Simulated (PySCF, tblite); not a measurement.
# C2H7BO2, a small molecule taken as a stand-in for a surface group (boric unit): NMR shifts, core binding energies, electronic excitations and spin-spin couplings

Aim: the NMR shifts, core binding energies, electronic excitations and spin-spin couplings of `CCB(O)O`.

Computed with tblite 0.8.0 and PySCF 2.14.0; each step states its level. No surroundings beyond the atoms listed, unless a continuum is named. Atoms count from 0, parts from 1.

## 1. Starting point

12 atoms, charge 0, multiplicity 1; geometry: distance geometry start.

## 2. Relaxing the cluster with GFN2-xTB

Job settings and geometry (Å):

```
{"job": {"kind": "relax", "xc": "GFN2-xTB", "basis": "xTB"}, "charge": 0, "multiplicity": 1}
O      1.837485     0.817917     1.321512
B      0.935189    -0.131818     0.676156
O      1.583269    -1.083739    -0.248367
C     -0.485828     0.444317     0.287340
C     -1.537391    -0.548337    -0.078800
H      1.834647     1.726013     0.865539
H      2.550180    -1.099761    -0.036217
H     -0.313092     1.098854    -0.616796
H     -0.826323     1.071596     1.150945
H     -1.188262    -1.482315    -0.472906
H     -2.201986    -0.061641    -0.819363
H     -2.186570    -0.782424     0.836922
```

Method: GFN2-xTB geometry optimisation, gas phase.

Launch:

```
$ OMP_NUM_THREADS=1 python cluster_run.py task.json out
```

This one command runs all jobs of the session in turn.

The program printed:

```text
step      E/eV     max force
  0    -469.32422    3.985
  1    -469.84831    2.566
  2    -470.06551    1.930
  3    -470.13706    0.817
  4    -470.19084    0.625
  5    -470.21395    0.635
  6    -470.29473    1.531
  7    -470.35272    1.476
  8    -470.46433    0.903
  9    -470.50067    0.628
 10    -470.53768    0.539
 11    -470.53093    1.560
 12    -470.55466    0.711
 13    -470.56510    0.220
 14    -470.56977    0.185
 15    -470.58150    0.189
 16    -470.58427    0.169
 17    -470.59015    0.169
 18    -470.59382    0.173
 19    -470.59884    0.180
 20    -470.60258    0.161
 21    -470.60615    0.155
 22    -470.60965    0.154
 23    -470.61356    0.155
 24    -470.61666    0.182
 25    -470.61873    0.163
 26    -470.62054    0.109
 27    -470.62244    0.096
 28    -470.62422    0.105
 29    -470.62574    0.118
 30    -470.62728    0.112
 31    -470.62949    0.119
 32    -470.63324    0.153
 33    -470.63755    0.172
 34    -470.64051    0.147
 35    -470.64304    0.113
 36    -470.64513    0.106
 37    -470.64691    0.131
 38    -470.64894    0.128
 39    -470.65094    0.131
 40    -470.65214    0.092
 41    -470.65292    0.071
 42    -470.65383    0.085
 43    -470.65515    0.088
 44    -470.65701    0.138
 45    -470.65873    0.115
 46    -470.66058    0.123
 47    -470.66221    0.118
 48    -470.66441    0.111
 49    -470.66573    0.095
 50    -470.66728    0.088
 51    -470.66851    0.100
 52    -470.66960    0.090
 53    -470.67022    0.064
 54    -470.67053    0.038
 55    -470.67073    0.038
 56    -470.67089    0.040
 57    -470.67099    0.026
 58    -470.67107    0.024
 59    -470.67111    0.014
 60    -470.67113    0.012
 61    -470.67114    0.009
 62    -470.67115    0.008
```

Hardware: 1 thread of Arm Neoverse V1, shared host.

Step by step:

| step | energy from step 0 (eV) | largest force (eV/Å) |
| --- | --- | --- |
| 0 | 0.0000 | 3.9847 |
| 2 | -0.7413 | 1.9305 |
| 4 | -0.8666 | 0.6243 |
| 6 | -0.9705 | 1.5313 |
| 8 | -1.1401 | 0.9023 |
| 10 | -1.2135 | 0.5390 |
| 12 | -1.2304 | 0.7103 |
| 14 | -1.2455 | 0.1847 |
| 16 | -1.2600 | 0.1687 |
| 18 | -1.2696 | 0.1728 |
| 20 | -1.2784 | 0.1604 |
| 22 | -1.2854 | 0.1538 |
| 24 | -1.2924 | 0.1829 |
| 26 | -1.2963 | 0.1091 |
| 28 | -1.3000 | 0.1046 |
| 30 | -1.3031 | 0.1116 |
| 32 | -1.3090 | 0.1528 |
| 34 | -1.3163 | 0.1475 |
| 36 | -1.3209 | 0.1064 |
| 38 | -1.3247 | 0.1285 |
| 40 | -1.3279 | 0.0913 |
| 42 | -1.3296 | 0.0853 |
| 44 | -1.3328 | 0.1374 |
| 46 | -1.3364 | 0.1226 |
| 48 | -1.3402 | 0.1106 |
| 50 | -1.3431 | 0.0883 |
| 52 | -1.3454 | 0.0902 |
| 54 | -1.3463 | 0.0374 |
| 56 | -1.3467 | 0.0398 |
| 58 | -1.3468 | 0.0233 |
| 60 | -1.3469 | 0.0116 |
| 62 | -1.3469 | 0.0076 |

Distances of close pairs at the start and the end, largest changes first:

| bond | before (Å) | after (Å) | change (Å) |
| --- | --- | --- | --- |
| B1–O2 | 1.477 | 1.347 | -0.130 |
| O0–B1 | 1.460 | 1.365 | -0.095 |
| O0–H5 | 1.016 | 0.955 | -0.061 |
| C4–H11 | 1.147 | 1.087 | -0.060 |
| C3–C4 | 1.492 | 1.529 | +0.037 |
| C3–H7 | 1.129 | 1.094 | -0.036 |
| O2–H6 | 0.990 | 0.958 | -0.032 |
| C3–H8 | 1.120 | 1.094 | -0.027 |

## 3. Optimising the geometry at PBE0-D3(BJ)/def2-SVP

Job settings and geometry (Å):

```
{"job": {"xc": "PBE0", "basis": "def2-SVP", "d3": "d3bj", "grid": 2, "kind": "geom", "shake": 0.01}, "charge": 0, "multiplicity": 1}
O      1.976912     0.794903     0.835178
B      1.020826     0.053783     0.182062
O      1.385205    -1.170526    -0.231224
C     -0.425495     0.578757    -0.127750
C     -1.485557    -0.549273    -0.328400
H      1.671185     1.692514     1.112896
H      2.322818    -1.386689    -0.005567
H     -0.416415     1.185559    -1.041216
H     -0.808029     1.249561     0.688754
H     -1.154593    -1.217690    -1.093324
H     -2.464946    -0.139915    -0.578278
H     -1.583420    -1.118569     0.603870
```

The program printed:

```text
step   0  E = -255.36502651  max force = 0.027551
step   1  E = -255.36864461  max force = 0.009956
step   2  E = -255.36892209  max force = 0.002612
step   3  E = -255.36893667  max force = 0.001062
step   4  E = -255.36894963  max force = 0.000989
step   5  E = -255.36895804  max force = 0.000551
step   6  E = -255.36897831  max force = 0.000726
step   7  E = -255.36898556  max force = 0.000521
step   8  E = -255.36899147  max force = 0.000264
optimisation converged
```

Wall time 50 s (1 thread of Arm Neoverse V1, shared host); peak memory 0.55 GiB.

The steps of the relaxation:

| step | energy from step 0 (eV) | largest force component (eV/Å) |
| --- | --- | --- |
| 0 | 0.0000 | 1.4167 |
| 1 | -0.0985 | 0.5120 |
| 2 | -0.1060 | 0.1343 |
| 3 | -0.1064 | 0.0546 |
| 4 | -0.1068 | 0.0509 |
| 5 | -0.1070 | 0.0283 |
| 6 | -0.1075 | 0.0373 |
| 7 | -0.1077 | 0.0268 |
| 8 | -0.1079 | 0.0136 |

Distances of close pairs at the start and the end, largest changes first:

| bond | before (Å) | after (Å) | change (Å) |
| --- | --- | --- | --- |
| C3–C4 | 1.561 | 1.524 | -0.037 |
| C4–H9 | 1.068 | 1.100 | +0.032 |
| O0–H5 | 0.988 | 0.961 | -0.027 |
| O2–H6 | 0.988 | 0.964 | -0.024 |
| C3–H8 | 1.124 | 1.106 | -0.018 |
| B1–O2 | 1.343 | 1.359 | +0.017 |
| B1–C3 | 1.570 | 1.580 | +0.011 |
| C3–H7 | 1.097 | 1.108 | +0.011 |

The end geometry stands in the next job.

| at the end point | value |
| --- | --- |
| point group (found at 0.08 Å tolerance) | C1 |
| rotational constants (GHz, main isotopes) | 8.696, 3.482, 2.586 |
| dipole moment (D) | 1.51 |

## 4. Shielding tensors: PBE0/pcSseg-2

Job settings and geometry (Å):

```
{"job": {"kind": "nmr", "xc": "PBE0", "basis": "pcSseg-2"}, "charge": 0, "multiplicity": 1}
O      1.987213     0.926390     0.597203
B      1.024531     0.087640     0.101809
O      1.413405    -1.164004    -0.258988
C     -0.483734     0.519867    -0.087831
C     -1.466888    -0.628575    -0.279573
H      1.641796     1.789897     0.839304
H      2.357579    -1.292455    -0.112306
H     -0.513880     1.191995    -0.967550
H     -0.792512     1.158213     0.760658
H     -1.189464    -1.244092    -1.148340
H     -2.497202    -0.271869    -0.433759
H     -1.473868    -1.299048     0.593690
```

Method: GIAO PBE0/pcSseg-2 NMR shielding, non-relativistic, gas phase.

The program printed:

```text
coarse grid: 9776 points
cycle   1  E = -255.5101233928  dE =  4.847e-01  |g| = 9.040e-01  |ddm| = 2.145e+00
cycle   2  E = -255.3624185655  dE =  1.477e-01  |g| = 1.283e+00  |ddm| = 1.197e+00
cycle   3  E = -255.6612730601  dE = -2.989e-01  |g| = 8.100e-02  |ddm| = 7.683e-01
cycle   4  E = -255.6623216312  dE = -1.049e-03  |g| = 3.915e-02  |ddm| = 6.295e-02
cycle   5  E = -255.6626763855  dE = -3.548e-04  |g| = 5.334e-03  |ddm| = 2.464e-02
cycle   6  E = -255.6626802861  dE = -3.901e-06  |g| = 2.678e-03  |ddm| = 3.830e-03
final grid: 93648 points
cycle   7  E = -255.6574441191  dE = -1.027e-04  |g| = 7.890e-03  |ddm| = 4.389e-02
cycle   8  E = -255.6574327389  dE =  1.138e-05  |g| = 1.113e-02  |ddm| = 8.988e-03
cycle   9  E = -255.6574564332  dE = -2.369e-05  |g| = 9.428e-04  |ddm| = 5.213e-03
cycle  10  E = -255.6574565744  dE = -1.412e-07  |g| = 3.909e-04  |ddm| = 6.669e-04
cycle  11  E = -255.6574566068  dE = -3.243e-08  |g| = 8.185e-05  |ddm| = 2.384e-04
cycle  12  E = -255.6574566079  dE = -1.009e-09  |g| = 3.160e-05  |ddm| = 5.336e-05
cycle  13  E = -255.6574566080  dE = -1.693e-10  |g| = 2.272e-06  |ddm| = 1.536e-05
converged SCF energy = -255.6574566080

GIAO shielding tensors (ppm)
atom      isotropic    diamagn.    paramagn.     s11        s22        s33       span
  0 O      204.126     386.613    -182.487     93.405    252.874    266.099    172.694
  1 B       67.088     194.918    -127.830     45.121     66.871     89.273     44.151
  2 O      213.260     385.508    -172.248    107.699    252.366    279.715    172.016
  3 C      174.284     245.801     -71.517    163.879    171.969    187.003     23.124
  4 C      174.075     238.473     -64.398    166.309    171.762    184.155     17.845
  5 H       27.894      32.099      -4.205     21.722     25.563     36.396     14.674
  6 H       27.700      30.389      -2.689     22.004     23.748     37.348     15.345
  7 H       30.445      30.778      -0.333     26.005     29.458     35.871      9.865
  8 H       30.696      31.921      -1.225     25.893     30.246     35.949     10.056
  9 H       30.047      29.220       0.827     25.714     28.733     35.696      9.982
 10 H       30.356      28.144       2.213     25.568     28.089     37.412     11.845
 11 H       30.341      29.385       0.956     26.302     28.368     36.355     10.053
```

Wall time 50 s (1 thread of Arm Neoverse V1, shared host); peak memory 0.99 GiB.

The references, computed at this level on geometries of the same kind, shield at (ppm): $^{1}$H TMS 31.25, $^{13}$C TMS 184.1, $^{17}$O H2O 328.2, $^{11}$B BF3·OEt2 99.1. Their shielding less the atom's gives the shift. The references are single molecules in the gas phase, so shifts against H2O, NH3, PH3, H3PO4 or CFCl3 are not on the usual liquid scales and can be off by tens of ppm.

| atoms | environment | σ (ppm) | δ (ppm) |
| --- | --- | --- | --- |
| C4 | carbon bonded to C, 3 H | 174.1 | 10.1 |
| C3 | carbon bonded to C, B, 2 H | 174.3 | 9.8 |
| H6 | hydrogen on an oxygen bonded to B | 27.70 | 3.55 |
| H5 | hydrogen on an oxygen bonded to B | 27.89 | 3.35 |
| H9 | hydrogen on a carbon bonded to C | 30.05 | 1.20 |
| H11 | hydrogen on a carbon bonded to C | 30.34 | 0.90 |
| H10 | hydrogen on a carbon bonded to C | 30.36 | 0.89 |
| H7 | hydrogen on a carbon bonded to C, B | 30.44 | 0.80 |
| H8 | hydrogen on a carbon bonded to C, B | 30.70 | 0.55 |
| O0 | oxygen bonded to B, H | 204.1 | 124.0 |
| O2 | oxygen bonded to B, H | 213.3 | 114.9 |
| B1 | boron bonded to C, 2 O | 67.1 | 32.0 |

The run also stored atomic charges by several schemes (e):

| atoms | Mulliken | IAO | Hirshfeld | ESP fit |
| --- | --- | --- | --- | --- |
| O0 | -0.44 | -0.58 | -0.27 | -0.69 |
| B1 | 0.55 | 0.53 | 0.25 | 0.57 |
| O2 | -0.43 | -0.56 | -0.25 | -0.70 |
| C3 | -0.19 | -0.44 | -0.15 | 0.10 |
| C4 | -0.07 | -0.41 | -0.12 | -0.28 |

Mayer bond orders: O0–B1 1.17, B1–O2 1.22, B1–C3 1.01, C3–C4 0.94.

## 5. X-ray photoelectron lines: SCAN, X2C

The job, as its differences from that of step 4:

```diff
@@ -1,2 +1,2 @@
-{"job": {"kind": "nmr", "xc": "PBE0", "basis": "pcSseg-2"}, "charge": 0, "multiplicity": 1}
+{"job": {"kind": "xps", "holes": 5}, "charge": 0, "multiplicity": 1}
 O      1.987213     0.926390     0.597203
```

With the program's defaults for keys left out, this is: delta-SCF UKS SCAN, pcX-2 on the ionised atom, pcseg-1 elsewhere, spin-free X2C.

The program printed:

```text
ground state, core basis on atom 0 (O), 136 functions
  cycle   1  E = -255.67802293  |g| = 9.91e-01
  cycle   2  E = -255.38852132  |g| = 1.59e+00
  cycle   3  E = -255.86124121  |g| = 1.35e-01
  cycle   4  E = -255.86464172  |g| = 5.07e-02
  cycle   5  E = -255.86527146  |g| = 1.22e-02
  cycle   6  E = -255.86528006  |g| = 9.89e-03
  cycle   7  E = -255.86529735  |g| = 1.99e-03
  cycle   8  E = -255.86529825  |g| = 4.05e-04
  E(ground) = -255.87439144 Eh
hole in O 1s of atom 0
  cycle   1  E = -235.25362308  |g| = 2.22e+00
  cycle   2  E = -234.69915030  |g| = 2.22e+00
  cycle   3  E = -235.95079439  |g| = 5.20e-01
  cycle   4  E = -235.97892623  |g| = 4.27e-01
  cycle   5  E = -236.04924274  |g| = 8.64e-02
  cycle   6  E = -236.05165352  |g| = 3.72e-02
  cycle   7  E = -236.05235982  |g| = 3.89e-03
  cycle   8  E = -236.05236942  |g| = 1.38e-03
  cycle   9  E = -236.05237042  |g| = 7.80e-04
  cycle  10  E = -236.05237052  |g| = 2.10e-04
  E(ion) = -236.06290841 Eh   <S^2> = 0.7613   hole on atom = 1.000   binding energy = 539.098 eV
ground state, core basis on atom 1 (B), 136 functions
  cycle   1  E = -255.83339644  |g| = 8.36e-02
  cycle   2  E = -255.83169207  |g| = 1.20e-01
  cycle   3  E = -255.83431036  |g| = 1.66e-02
  cycle   4  E = -255.83434471  |g| = 9.57e-03
  cycle   5  E = -255.83436296  |g| = 2.23e-03
  cycle   6  E = -255.83436406  |g| = 3.20e-04
  E(ground) = -255.84702535 Eh
hole in B 1s of atom 1
  cycle   1  E = -248.20577118  |g| = 1.18e+00
  cycle   2  E = -246.88382782  |g| = 1.84e+00
  cycle   3  E = -248.50154734  |g| = 3.90e-01
  cycle   4  E = -248.56817160  |g| = 2.08e-01
  cycle   5  E = -248.58468794  |g| = 1.10e-01
  cycle   6  E = -248.58858815  |g| = 4.97e-02
  cycle   7  E = -248.58958353  |g| = 1.20e-02
  cycle   8  E = -248.58962548  |g| = 8.26e-03
  cycle   9  E = -248.58965411  |g| = 1.38e-03
  cycle  10  E = -248.58965641  |g| = 6.11e-04
  cycle  11  E = -248.58965658  |g| = 2.02e-04
  E(ion) = -248.60202460 Eh   <S^2> = 0.7702   hole on atom = 1.000   binding energy = 197.147 eV
ground state, core basis on atom 2 (O), 136 functions
  cycle   1  E = -255.86507517  |g| = 1.01e-01
  cycle   2  E = -255.86415855  |g| = 8.66e-02
  cycle   3  E = -255.86490463  |g| = 5.57e-02
  cycle   4  E = -255.86542098  |g| = 5.67e-03
  cycle   5  E = -255.86542690  |g| = 8.49e-04
  cycle   6  E = -255.86542709  |g| = 1.45e-04
  E(ground) = -255.87453824 Eh
hole in O 1s of atom 2
  cycle   1  E = -235.25968714  |g| = 2.22e+00
  cycle   2  E = -234.95855016  |g| = 2.10e+00
  cycle   3  E = -236.00261372  |g| = 4.24e-01
  cycle   4  E = -236.01024947  |g| = 3.55e-01
  cycle   5  E = -236.05726299  |g| = 4.66e-02
  cycle   6  E = -236.05797058  |g| = 2.02e-02
  cycle   7  E = -236.05818201  |g| = 4.02e-03
  cycle   8  E = -236.05819036  |g| = 1.19e-03
  cycle   9  E = -236.05819092  |g| = 3.96e-04
  E(ion) = -236.06799966 Eh   <S^2> = 0.7610   hole on atom = 1.000   binding energy = 538.963 eV
ground state, core basis on atom 3 (C), 136 functions
  cycle   1  E = -255.83490718  |g| = 8.14e-02
  cycle   2  E = -255.83344385  |g| = 1.07e-01
  cycle   3  E = -255.83546318  |g| = 2.30e-02
  cycle   4  E = -255.83554740  |g| = 9.11e-03
  cycle   5  E = -255.83556191  |g| = 1.07e-03
  cycle   6  E = -255.83556153  |g| = 2.62e-04
  E(ground) = -255.84740583 Eh
hole in C 1s of atom 3
  cycle   1  E = -244.61228370  |g| = 1.51e+00
  cycle   2  E = -244.02734299  |g| = 1.77e+00
  cycle   3  E = -245.12335674  |g| = 3.55e-01
  cycle   4  E = -245.15523759  |g| = 2.14e-01
  cycle   5  E = -245.17134447  |g| = 4.72e-02
  cycle   6  E = -245.17200780  |g| = 1.79e-02
  cycle   7  E = -245.17209528  |g| = 1.06e-02
  cycle   8  E = -245.17214072  |g| = 2.28e-03
  cycle   9  E = -245.17214308  |g| = 1.03e-03
  cycle  10  E = -245.17214441  |g| = 4.45e-04
  E(ion) = -245.18263019 Eh   <S^2> = 0.7671   hole on atom = 1.000   binding energy = 290.203 eV
ground state, core basis on atom 4 (C), 136 functions
  cycle   1  E = -255.83543565  |g| = 5.76e-02
  cycle   2  E = -255.83539106  |g| = 2.15e-02
  cycle   3  E = -255.83540885  |g| = 1.98e-02
  cycle   4  E = -255.83550461  |g| = 1.54e-03
  cycle   5  E = -255.83550388  |g| = 2.06e-04
  E(ground) = -255.84712695 Eh
hole in C 1s of atom 4
  cycle   1  E = -244.60880298  |g| = 1.50e+00
  cycle   2  E = -244.09039549  |g| = 1.72e+00
  cycle   3  E = -245.12652548  |g| = 3.09e-01
  cycle   4  E = -245.15516234  |g| = 1.45e-01
  cycle   5  E = -245.16177937  |g| = 5.77e-02
  cycle   6  E = -245.16294607  |g| = 1.20e-02
  cycle   7  E = -245.16298674  |g| = 8.06e-03
  cycle   8  E = -245.16301284  |g| = 2.34e-03
  cycle   9  E = -245.16301597  |g| = 1.03e-03
  cycle  10  E = -245.16301627  |g| = 4.83e-04
  E(ion) = -245.17406852 Eh   <S^2> = 0.7678   hole on atom = 1.000   binding energy = 290.429 eV
```

It took 29 s on 1 thread of Arm Neoverse V1, shared host; peak memory 0.51 GiB.

The holes in one table. −ε is the ground-state orbital energy:

| hole | stands for | environment | ΔSCF (eV) | −ε (eV) | ⟨S²⟩ |
| --- | --- | --- | --- | --- | --- |
| O1s on O0 | O0 | oxygen bonded to B, H | 539.10 | 516.9 | 0.761 |
| B1s on B1 | B1 | boron bonded to C, 2 O | 197.15 | 180.7 | 0.770 |
| O1s on O2 | O2 | oxygen bonded to B, H | 538.96 | 516.7 | 0.761 |
| C1s on C3 | C3 | carbon bonded to C, B, 2 H | 290.20 | 273.1 | 0.767 |
| C1s on C4 | C4 | carbon bonded to C, 3 H | 290.43 | 273.1 | 0.768 |

## 6. TDDFT and polarisability: CAM-B3LYP/def2-SVPD

The job, as its differences from that of step 5:

```diff
@@ -1,2 +1,2 @@
-{"job": {"kind": "xps", "holes": 5}, "charge": 0, "multiplicity": 1}
+{"job": {"kind": "uv", "xc": "CAM-B3LYP", "basis": "def2-SVPD", "nstates": 6, "ntriplets": 2, "ip": true}, "charge": 0, "multiplicity": 1}
 O      1.987213     0.926390     0.597203
```

Level: TDDFT CAM-B3LYP/def2-SVPD, vertical, gas phase, core orbitals frozen in the response.

The program printed:

```text
coarse grid: 9776 points
cycle   1  E = -255.3751927845  dE =  5.405e-01  |g| = 8.288e-01  |ddm| = 4.370e+00
cycle   2  E = -255.3258947081  dE =  4.930e-02  |g| = 1.014e+00  |ddm| = 1.653e+00
cycle   3  E = -255.5099984280  dE = -1.841e-01  |g| = 5.368e-02  |ddm| = 8.221e-01
cycle   4  E = -255.5105175629  dE = -5.191e-04  |g| = 2.676e-02  |ddm| = 9.052e-02
cycle   5  E = -255.5106930302  dE = -1.755e-04  |g| = 4.544e-03  |ddm| = 3.459e-02
cycle   6  E = -255.5106981371  dE = -5.107e-06  |g| = 1.279e-03  |ddm| = 6.807e-03
final grid: 93648 points
cycle   7  E = -255.5656165888  dE = -3.468e-05  |g| = 3.671e-03  |ddm| = 5.530e-02
cycle   8  E = -255.5656164567  dE =  1.321e-07  |g| = 3.982e-03  |ddm| = 9.006e-03
cycle   9  E = -255.5656195321  dE = -3.075e-06  |g| = 4.487e-04  |ddm| = 3.484e-03
cycle  10  E = -255.5656195646  dE = -3.248e-08  |g| = 2.158e-04  |ddm| = 6.012e-04
cycle  11  E = -255.5656195752  dE = -1.061e-08  |g| = 2.453e-05  |ddm| = 2.587e-04
cycle  12  E = -255.5656195753  dE = -1.532e-10  |g| = 1.275e-05  |ddm| = 4.624e-05
converged SCF energy = -255.5656195753

Static polarisability (au): isotropic 47.587, principal 40.210 49.603 52.948

Singlet excitations
state   eV       nm        f      main configurations
  1   7.8441    158.1   0.02619   H->L 0.91
  2   8.1055    153.0   0.00137   H-1->L 0.78, H-2->L 0.12
  3   8.5592    144.9   0.00589   H->L+3 0.45, H->L+1 0.25, H->L+2 0.19
  4   8.6856    142.7   0.00617   H-2->L 0.58, H-1->L+1 0.12
  5   8.9215    139.0   0.00319   H->L+1 0.41, H->L+3 0.32
  6   9.0053    137.7   0.02610   H-1->L+1 0.46, H-2->L 0.12, H-2->L+2 0.11

Triplet excitations (Tamm-Dancoff, eV): 7.6604 7.8679
Vertical ionisation energy (delta-SCF) = 11.1672 eV
```

Wall time 1.8 min (1 thread of Arm Neoverse V1, shared host); peak memory 0.82 GiB.

The orbitals next to the gap, with their largest atomic shares:

| orbital | eV | atoms |
| --- | --- | --- |
| HOMO−3 | -11.52 | C4 32 %, C3 29 %, O0 12 % |
| HOMO−2 | -10.98 | O2 25 %, C3 18 %, C4 17 % |
| HOMO−1 | -10.79 | O0 37 %, O2 25 %, C4 9 % |
| HOMO | -10.17 | C3 29 %, B1 17 %, C4 16 % |
| LUMO | 0.56 | B1 50 %, O0 13 %, H5 9 % |
| LUMO+1 | 1.59 | O0 30 %, O2 18 %, H5 13 % |
| LUMO+2 | 1.92 | O2 18 %, C4 18 %, H10 12 % |

With each of the 6 states as a Gaussian band of 0.4 eV half-width at 1/e, the curve within the window shown has maxima at 157 nm (ε 1,100), 139 nm (ε 1,400) L/(mol cm). Beyond the last state computed it falls off for lack of states. The curve at chosen wavelengths:

nm, ε (L/mol/cm) and a bar:
```
      133        684 #############
      134        879 #################
      136       1228 #########################
      137       1346 ############################
      139       1421 ##############################
      140       1381 #############################
      142       1194 #########################
      143       1074 ######################
      145        844 ################
      146        753 ##############
      148        650 ############
      149        645 ############
      151        722 ##############
      152        794 ###############
      154        958 ###################
      155       1030 #####################
      157       1109 #######################
      158       1107 #######################
      160       1016 ####################
      161        935 ###################
      163        732 ##############
      164        624 ###########
      166        422 ######
      167        336 ####
      169        199 #
      170        149
```

Further results of this job:

| property | computed |
| --- | --- |
| dipole moment (D) | 1.47 |
| polarisability (Å³) | 7.05 |
| HOMO–LUMO gap (eV) | 10.73 |
| −ε(HOMO) (eV) | 10.17 |

(Continued in part 2 of 2.)
